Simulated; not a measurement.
# MgO: a closer look at a trial structure, part 3 of 4

The task, for MgO: compute bands, density of states and charges, tighten the relaxation, test it by its phonons, get its elastic tensor and see how the gap depends on the functional.

DFT PBE, scalar-relativistic, plane waves, PAW. The steps go on from the part before.

**7. Strained cells: the elastic tensor**

The input, input.yaml:

```yaml
crystal:
  lattice:
    - [0.0, 2.12687993, 2.12687993]
    - [2.12687993, 0.0, 2.12687993]
    - [2.12687993, 2.12687993, 0.0]
  atoms:
    - { symbol: Mg, position: [0.5, 0.5, 0.5] }
    - { symbol: O, position: [0.0, 0.0, 0.0] }
basis:
  ecutwfc: 420
kpoints:
  mp_grid: { grid: [12, 12, 12] }
hamiltonian:
  xc: pbe
scf:
  occupations: { method: fixed }
output:
  forces: true
  stress: true
  eigenvalues: true
elastic:
  mode: relaxed_ion
  stencil: two_point
```

Command:

```
> dft run input.yaml --threads 1 --pin off --max-ram 2048MiB --backend cpu --events-out ev --progress --plain --runs-dir out
```

What it wrote:

```text
Warning: RAYON_NUM_THREADS=1 ignored (pool sized by the plan → 1); use --threads N
Engine: dft, aarch64-unknown-linux-gnu
Pseudopotentials: kind: paw
Pseudopotential: Mg, paw, valence charge 10, recommended cutoff 420 eV (normal), Mg.paw
Pseudopotential: O, paw, valence charge 6, recommended cutoff 420 eV (normal), O.paw
Functional definition: PBE
  parameter kappa = 0.804
  parameter beta = 0.06672455060314922
  exchange = pbe_x(kappa = kappa, mu = beta*pi^2/3)
  correlation = pbe_c(beta = beta)
Crystal: 2 atoms, lattice volume = 19.242 Å³
Basis set: ecut = 420 eV, 339 PW (Γ), exchange–correlation on 48×48×48 points (8 copies of the dense FFT grid, shifted against one another)
Bands: 12, of which v1, the nominal top of the filled ones, is band 8 counted from 1 (7 counted from 0)
Symmetry: 48 space group operations
Space group: Fm-3m (ITA 225), of the structure as read, at distance tolerance 2.7e-5 Å
k-points: 72 of 1728
Non-local potential: Mg, projectors of the file, l = 0: 3, l = 1: 2, l = 2: 1
Non-local potential: O, projectors of the file, l = 0: 2, l = 1: 2, l = 2: 1
PAW form: soft (Blöchl's): semilocal exchange-correlation on the pseudo side does not see the compensation charge
PAW one-centre angular grid: Mg, 110 points (default); XC on 64 Gauss nodes
PAW one-centre angular grid: O, 110 points (default); XC on 64 Gauss nodes
Initial density: superposition of atomic densities (neutral atoms: chi_scale 0, normalization atom), corrected by the library's trained network
Initial wavefunctions: pseudopotential atomic-orbital guess
Functional: x = pbe(κ = 0.804, μ = 0.2195149727645171), c = pbe(β = 0.06672455060314922)
SCF iter   1: F=—  HF=-2494.139023 eV  |F-HF|=—  |Δ(HF+E_count)|=         —  Δρ=6.35e-4  dr2=2.82e-5  ethr=1.77e-3  ⟨swp⟩=4.5  Hψ=4496  notcnv=0  defer=116
preconditioner: auto → none  [insulator: Δε(μ)=4.462 eV  Ē_g=18.203 eV  n_scr=8 (ndim 8)  ℏωp=23.9 eV  f_vac=0.000  ε∞_Penn≈2.7]
SCF iter   2: F=—  HF=-2494.138957 eV  |F-HF|=—  |Δ(HF+E_count)|=   6.64e-5  Δρ=5.27e-4  dr2=3.26e-5  ethr=1.76e-7  ⟨swp⟩=2.5  Hψ=2218  notcnv=0  defer=142
SCF iter   3: F=—  HF=-2494.138967 eV  |F-HF|=—  |Δ(HF+E_count)|=   1.04e-5  Δρ=2.05e-4  dr2=1.98e-6  ethr=1.76e-7  ⟨swp⟩=2.0  Hψ=1042  notcnv=0  defer=97
SCF iter   4: F=—  HF=-2494.138988 eV  |F-HF|=—  |Δ(HF+E_count)|=   2.13e-5  Δρ=6.35e-5  dr2=4.84e-7  ethr=1.24e-8  ⟨swp⟩=2.4  Hψ=1277  notcnv=0  defer=28
SCF iter   5: F=—  HF=-2494.138989 eV  |F-HF|=—  |Δ(HF+E_count)|=   6.80e-8  Δρ=3.60e-5  dr2=1.83e-7  ethr=3.02e-9  ⟨swp⟩=1.1  Hψ=922  notcnv=0  defer=32
SCF iter   6: F=—  HF=-2494.138988 eV  |F-HF|=—  |Δ(HF+E_count)|=   4.56e-8  Δρ=1.03e-5  dr2=1.55e-8  ethr=1.15e-9  ⟨swp⟩=2.1  Hψ=1018  notcnv=0  defer=34
SCF iter   7: F=—  HF=-2494.138988 eV  |F-HF|=—  |Δ(HF+E_count)|=   4.52e-9  Δρ=1.72e-6  dr2=4.40e-10  ethr=9.72e-11  ⟨swp⟩=2.2  Hψ=1068  notcnv=0  defer=34
SCF iter   8: F=—  HF=-2494.138988 eV  |F-HF|=—  |Δ(HF+E_count)|=  1.24e-10  Δρ=1.75e-7  dr2=4.67e-12  ethr=2.75e-12  ⟨swp⟩=2.1  Hψ=1092  notcnv=0  defer=34
SCF iter   9: F=—  HF=-2494.138988 eV  |F-HF|=—  |Δ(HF+E_count)|=  1.36e-12  Δρ=2.65e-8  dr2=1.06e-13  ethr=2.92e-14 (applied; sched 1.00e-12)  ⟨swp⟩=2.2  Hψ=1108  notcnv=0  defer=34
SCF iter  10: F=-2494.138988 eV  HF=-2494.138988 eV  |F-HF|=4.55e-13  |Δ(HF+E_count)|=  9.09e-13  Δρ=4.79e-10  dr2=2.10e-17  ethr=1.00e-12  ⟨swp⟩=6.1  Hψ=3653  notcnv=0
SCF 1 converged in 10 iterations: F = -2494.138988 eV  dr2 = 2.10e-17
Crystal: 2 atoms, lattice volume = 19.204 Å³
Symmetry: 16 space group operations
k-points: 163 of 1728
Initial density: handed on by an earlier stage of this run
Initial wavefunctions: those handed on with the density
iter 1 solved again at ethr=5.38e-8 eV; its pass at ethr=3.10e-3 eV (dr2=8.60e-6 eV) is discarded
SCF iter   1: F=—  HF=-2494.138919 eV  |F-HF|=—  |Δ(HF+E_count)|=         —  Δρ=2.73e-4  dr2=1.09e-5  ethr=5.38e-8  ⟨swp⟩=2.0  Hψ=11914  notcnv=0  defer=218
preconditioner: auto → none  [insulator: Δε(μ)=4.478 eV  Ē_g=18.225 eV  n_scr=8 (ndim 8)  ℏωp=24.0 eV  f_vac=0.000  ε∞_Penn≈2.7]
SCF iter   2: F=—  HF=-2494.138905 eV  |F-HF|=—  |Δ(HF+E_count)|=   1.44e-5  Δρ=1.23e-4  dr2=1.97e-6  ethr=5.38e-8  ⟨swp⟩=2.0  Hψ=2608  notcnv=0  defer=31
SCF iter   3: F=—  HF=-2494.138904 eV  |F-HF|=—  |Δ(HF+E_count)|=   7.80e-7  Δρ=5.84e-5  dr2=5.30e-7  ethr=1.23e-8  ⟨swp⟩=2.0  Hψ=2441  notcnv=0  defer=5
SCF iter   4: F=—  HF=-2494.138904 eV  |F-HF|=—  |Δ(HF+E_count)|=   9.97e-8  Δρ=7.90e-6  dr2=4.17e-9  ethr=3.31e-9  ⟨swp⟩=2.0  Hψ=2580  notcnv=0  defer=5
SCF iter   5: F=—  HF=-2494.138904 eV  |F-HF|=—  |Δ(HF+E_count)|=   2.50e-9  Δρ=1.29e-6  dr2=1.26e-10  ethr=2.60e-11  ⟨swp⟩=3.0  Hψ=3471  notcnv=0  defer=5
SCF iter   6: F=—  HF=-2494.138904 eV  |F-HF|=—  |Δ(HF+E_count)|=  1.23e-10  Δρ=7.58e-8  dr2=5.91e-13  ethr=7.89e-13 (applied; sched 1.00e-12)  ⟨swp⟩=2.0  Hψ=2599  notcnv=0  defer=5
SCF iter   7: F=-2494.138904 eV  HF=-2494.138904 eV  |F-HF|=9.09e-13  |Δ(HF+E_count)|=  9.09e-13  Δρ=1.14e-8  dr2=1.05e-14  ethr=1.00e-12  ⟨swp⟩=4.7  Hψ=6587  notcnv=0
SCF 2 converged in 7 iterations: F = -2494.138904 eV  dr2 = 1.05e-14
Crystal: 2 atoms, lattice volume = 19.281 Å³
iter 1 solved again at ethr=1.24e-11 eV; its pass at ethr=3.10e-3 eV (dr2=1.99e-9 eV) is discarded
SCF iter   1: F=—  HF=-2494.138908 eV  |F-HF|=—  |Δ(HF+E_count)|=         —  Δρ=8.12e-6  dr2=4.16e-9  ethr=1.24e-11  ⟨swp⟩=3.2  Hψ=12010  notcnv=0  defer=175
preconditioner: auto → none  [insulator: Δε(μ)=4.439 eV  Ē_g=18.178 eV  n_scr=8 (ndim 8)  ℏωp=23.9 eV  f_vac=0.000  ε∞_Penn≈2.7]
SCF iter   2: F=—  HF=-2494.138895 eV  |F-HF|=—  |Δ(HF+E_count)|=   1.26e-5  Δρ=4.97e-6  dr2=1.49e-9  ethr=1.24e-11  ⟨swp⟩=2.0  Hψ=3260  notcnv=0  defer=175
SCF iter   3: F=—  HF=-2494.138895 eV  |F-HF|=—  |Δ(HF+E_count)|=  2.90e-10  Δρ=2.31e-6  dr2=2.25e-10  ethr=9.32e-12  ⟨swp⟩=2.0  Hψ=2576  notcnv=0  defer=175
SCF iter   4: F=—  HF=-2494.138895 eV  |F-HF|=—  |Δ(HF+E_count)|=  4.24e-10  Δρ=8.62e-7  dr2=5.14e-11  ethr=1.41e-12  ⟨swp⟩=2.9  Hψ=3322  notcnv=0  defer=175
SCF iter   5: F=—  HF=-2494.138895 eV  |F-HF|=—  |Δ(HF+E_count)|=  4.55e-11  Δρ=2.90e-7  dr2=9.54e-12  ethr=3.21e-13 (applied; sched 1.00e-12)  ⟨swp⟩=2.0  Hψ=2220  notcnv=0  defer=175
SCF iter   6: F=-2494.138895 eV  HF=-2494.138895 eV  |F-HF|=4.55e-13  |Δ(HF+E_count)|=  1.36e-12  Δρ=2.89e-8  dr2=6.62e-14  ethr=1.00e-12  ⟨swp⟩=3.0  Hψ=8121  notcnv=0
SCF 3 converged in 6 iterations: F = -2494.138895 eV  dr2 = 6.62e-14
Symmetry: 8 space group operations
k-points: 280 of 1728
iter 1 solved again at ethr=4.46e-9 eV; its pass at ethr=3.10e-3 eV (dr2=7.14e-7 eV) is discarded
SCF iter   1: F=—  HF=-2494.138954 eV  |F-HF|=—  |Δ(HF+E_count)|=         —  Δρ=1.22e-4  dr2=1.20e-6  ethr=4.46e-9  ⟨swp⟩=3.1  Hψ=21287  notcnv=0  defer=321
preconditioner: auto → none  [insulator: Δε(μ)=4.454 eV  Ē_g=18.201 eV  n_scr=8 (ndim 8)  ℏωp=23.9 eV  f_vac=0.000  ε∞_Penn≈2.7]
SCF iter   2: F=—  HF=-2494.138942 eV  |F-HF|=—  |Δ(HF+E_count)|=   1.23e-5  Δρ=5.90e-5  dr2=2.72e-7  ethr=4.46e-9  ⟨swp⟩=2.0  Hψ=4470  notcnv=0  defer=320
SCF iter   3: F=—  HF=-2494.138942 eV  |F-HF|=—  |Δ(HF+E_count)|=   1.80e-7  Δρ=7.92e-6  dr2=7.59e-9  ethr=1.70e-9  ⟨swp⟩=2.0  Hψ=4412  notcnv=0  defer=320
SCF iter   4: F=—  HF=-2494.138942 eV  |F-HF|=—  |Δ(HF+E_count)|=  3.54e-10  Δρ=4.84e-6  dr2=3.04e-9  ethr=4.74e-11  ⟨swp⟩=2.0  Hψ=4478  notcnv=0  defer=320
SCF iter   5: F=—  HF=-2494.138942 eV  |F-HF|=—  |Δ(HF+E_count)|=  4.67e-10  Δρ=1.82e-6  dr2=4.35e-10  ethr=1.90e-11  ⟨swp⟩=1.9  Hψ=3958  notcnv=0  defer=320
SCF iter   6: F=—  HF=-2494.138942 eV  |F-HF|=—  |Δ(HF+E_count)|=  8.37e-11  Δρ=4.07e-7  dr2=2.23e-11  ethr=2.72e-12  ⟨swp⟩=2.1  Hψ=3975  notcnv=0  defer=320
SCF iter   7: F=—  HF=-2494.138942 eV  |F-HF|=—  |Δ(HF+E_count)|=  3.64e-12  Δρ=3.79e-8  dr2=1.94e-13  ethr=1.39e-13 (applied; sched 1.00e-12)  ⟨swp⟩=2.1  Hψ=4228  notcnv=0  defer=320
SCF iter   8: F=-2494.138942 eV  HF=-2494.138942 eV  |F-HF|=4.55e-13  |Δ(HF+E_count)|=  1.82e-12  Δρ=1.78e-9  dr2=3.09e-16  ethr=1.00e-12  ⟨swp⟩=4.2  Hψ=10126  notcnv=0
SCF 4 converged in 8 iterations: F = -2494.138942 eV  dr2 = 3.09e-16
iter 1 solved again at ethr=2.55e-12 eV; its pass at ethr=3.10e-3 eV (dr2=4.09e-10 eV) is discarded
SCF iter   1: F=—  HF=-2494.138954 eV  |F-HF|=—  |Δ(HF+E_count)|=         —  Δρ=3.73e-6  dr2=3.72e-10  ethr=2.55e-12  ⟨swp⟩=3.2  Hψ=20769  notcnv=0  defer=295
SCF iter   2: F=—  HF=-2494.138942 eV  |F-HF|=—  |Δ(HF+E_count)|=   1.26e-5  Δρ=2.36e-6  dr2=3.39e-10  ethr=2.33e-12  ⟨swp⟩=2.0  Hψ=5608  notcnv=0  defer=295
SCF iter   3: F=—  HF=-2494.138942 eV  |F-HF|=—  |Δ(HF+E_count)|=  2.61e-10  Δρ=1.14e-6  dr2=1.03e-10  ethr=2.12e-12  ⟨swp⟩=2.0  Hψ=4480  notcnv=0  defer=295
SCF iter   4: F=—  HF=-2494.138942 eV  |F-HF|=—  |Δ(HF+E_count)|=  8.37e-11  Δρ=4.35e-7  dr2=7.87e-12  ethr=6.46e-13 (applied; sched 1.00e-12)  ⟨swp⟩=2.3  Hψ=4127  notcnv=0  defer=295
SCF iter   5: F=—  HF=-2494.138942 eV  |F-HF|=—  |Δ(HF+E_count)|=  2.73e-11  Δρ=1.33e-7  dr2=2.05e-12  ethr=4.92e-14 (applied; sched 1.00e-12)  ⟨swp⟩=2.0  Hψ=4480  notcnv=0  defer=295
SCF iter   6: F=-2494.138942 eV  HF=-2494.138942 eV  |F-HF|=0.00e0  |Δ(HF+E_count)|=    0.00e0  Δρ=1.81e-8  dr2=3.45e-14  ethr=1.00e-12  ⟨swp⟩=3.0  Hψ=13265  notcnv=0
SCF 5 converged in 6 iterations: F = -2494.138942 eV  dr2 = 3.45e-14
SCF converged after 10 iterations
Free energy (F): -2494.138988 eV
Harris-Foulkes:  -2494.138988 eV  (|F-HF|=4.55e-13)
Internal energy: -2494.138988 eV  (E = F + TS)
E sigma→0 (E₀):  -2494.138988 eV
Fermi energy:    7.774101 eV
--- Per-component energies (eV) ---
  E_band       = -298.653091
  E_kinetic    = 255.003626
  E_local      = -1620.975153  (includes V_loc(G=0)·N_el)
  E_nonlocal   = 142.756273
  E_hartree    = 560.968500
  E_xc         = -105.022867
  E_vxc        = -134.566334  (∫ρ·V_xc dr)
  E_paw        = -450.144279  (= ΣΔE_a)
  E_vpaw       = -62.810975  (= ΣTr[D̂ρ^β])
  E_aug_tail   = 0.002471  (compensation charges beyond the density's cutoff)
  E_ewald      = -1276.727560
  E_smearing   = -0.000000  (= −TS)
  E_closure    = -0.000000  (closes the sum)
  Σ components = -2494.138988   (vs F -2494.138988, Δ=0.00e0)
--- Forces (eV/Å), atoms counted from 1 ---
  atom   1  Mg     0.00000000    -0.00000000     0.00000000
  atom   2  O     -0.00000000     0.00000000    -0.00000000
  max |Σ_I F_I| component: 8.01e-29 eV/Å
--- Stress (GPa, compression-positive) ---
        0.005312      -0.000000      -0.000000
        0.000000       0.005312      -0.000000
        0.000000      -0.000000       0.005312
  P = ⅓ Tr σ = 0.0053 GPa (0.053 kbar)
--- Band table (eV; the first three rows and the last of 72) ---
  k-point 0: bands = ["-64.6282", "-31.3526", "-31.3526", "-31.3526", "-9.3312", "7.7741", "7.7741", "7.7741", "12.2351", "23.4246", "23.4246", "23.4246"]
  k-point 1: bands = ["-64.6277", "-31.3578", "-31.3532", "-31.3532", "-9.2590", "7.3066", "7.7285", "7.7285", "12.6926", "22.4680", "23.5864", "23.5864"]
  k-point 2: bands = ["-64.6263", "-31.3719", "-31.3546", "-31.3546", "-9.0551", "6.2908", "7.6087", "7.6087", "13.6600", "21.0956", "23.9624", "23.9624"]
  k-point 71: bands = ["-64.6182", "-31.3979", "-31.3979", "-31.3800", "-7.8185", "4.9319", "4.9319", "6.0617", "19.2338", "19.2338", "19.6009", "22.9260"]
--- Elastic constants: 2 strain directions × 2 members + reference (group order 48) ---
  dense FFT box of the reference and of every strained cell: 24×24×24
  strains applied: 11, 23; error gains: componentwise 1.00 (the most a stress slope's error grows in a printed constant), spectral 1.73 (1 for all six strains in a standard setting)
  C = ∂σ_k/∂η_j (tension-positive GPa; Voigt order 11 22 33 23 13 12):
       266.957     89.981     89.981      0.000      0.000     -0.000
        89.981    266.957     89.981     -0.000      0.000      0.000
        89.981     89.981    266.957      0.000     -0.000     -0.000
        -0.000      0.000      0.000    141.305      0.000      0.000
         0.000     -0.000     -0.000     -0.000    141.305      0.000
        -0.000      0.000      0.000      0.000      0.000    141.305
  reference stress σ⁰ (GPa):     -0.005     -0.005     -0.005      0.000     -0.000      0.000
  C* (energy form; C + prestress term) asymmetry max|C*_kj − C*_jk| = 2.842e-14 GPa — a small one proves nothing (zero by symmetry where the batch's group is 432, −43m or m−3m); a large one is finite-difference/SCF noise where every solve meets its electron count
  moduli (Voigt/Reuss/Hill, GPa): K = 148.97/148.97/148.97   G = 120.18/114.07/117.12   E = 278.41   ν = 0.189
  mechanically stable: yes (min eigenvalue of sym C = 141.31 GPa)
  strain η (Voigt 11):  stress-route row diagonal C_11 = 266.96 GPa, energy-path curvature d²(F+E_count+ΔE)/dδ²/Ω₀ = 267.60 GPa
         δ    σ_11 (GPa)             F (eV)   n_scf  n_hpsi   n_pw
    -2.000e-3      -0.5454       -2494.1389040       7   34482    388   relax 0 steps, max|allowed force component| 1.29e-29 eV/Å
     2.000e-3       0.5224       -2494.1388953       6   33791    388   relax 0 steps, max|allowed force component| 7.89e-30 eV/Å
  strain η (Voigt 23):  stress-route row diagonal C_44 = 141.31 GPa, energy-path curvature d²(F+E_count+ΔE)/dδ²/Ω₀ = 142.09 GPa
         δ    σ_23 (GPa)             F (eV)   n_scf  n_hpsi   n_pw
    -2.000e-3      -0.2826       -2494.1389419       8   60854    388   relax 0 steps, max|allowed force component| 6.51e-29 eV/Å
     2.000e-3       0.2826       -2494.1389419       6   56647    388   relax 0 steps, max|allowed force component| 3.90e-29 eV/Å
```

It took 11 s on 1 thread of Arm Neoverse V2, shared host; peak memory 0.34 GiB.

Derived from the tensor and the density, 3.478 g/cm³, with v_l = √((B+4G/3)/ρ), v_t = √(G/ρ), v_m = [(2/v_t³+1/v_l³)/3]^(−1/3) and Θ = (ħ/k_B)·v_m·(6π²n/V)^(1/3):

| quantity | value |
| --- | --- |
| bulk modulus B | 149.0 GPa |
| shear modulus G | 117.1 GPa |
| B/G | 1.27 |
| universal anisotropy index | 0.27 |
| sound speeds v_l, v_t | 9367, 5803 m/s |
| Debye temperature Θ | 896 K |

Young's modulus by Cartesian direction:

| direction | E (GPa) |
| --- | --- |
| (1, 0, 0) | 222 |
| (0, 1, 0) | 222 |
| (0, 0, 1) | 222 |
| (1, 1, 0) | 289 |
| (1, 0, 1) | 289 |
| (0, 1, 1) | 289 |
| (1, 1, 1) | 322 |

(Part 3 of 4 ends here.)
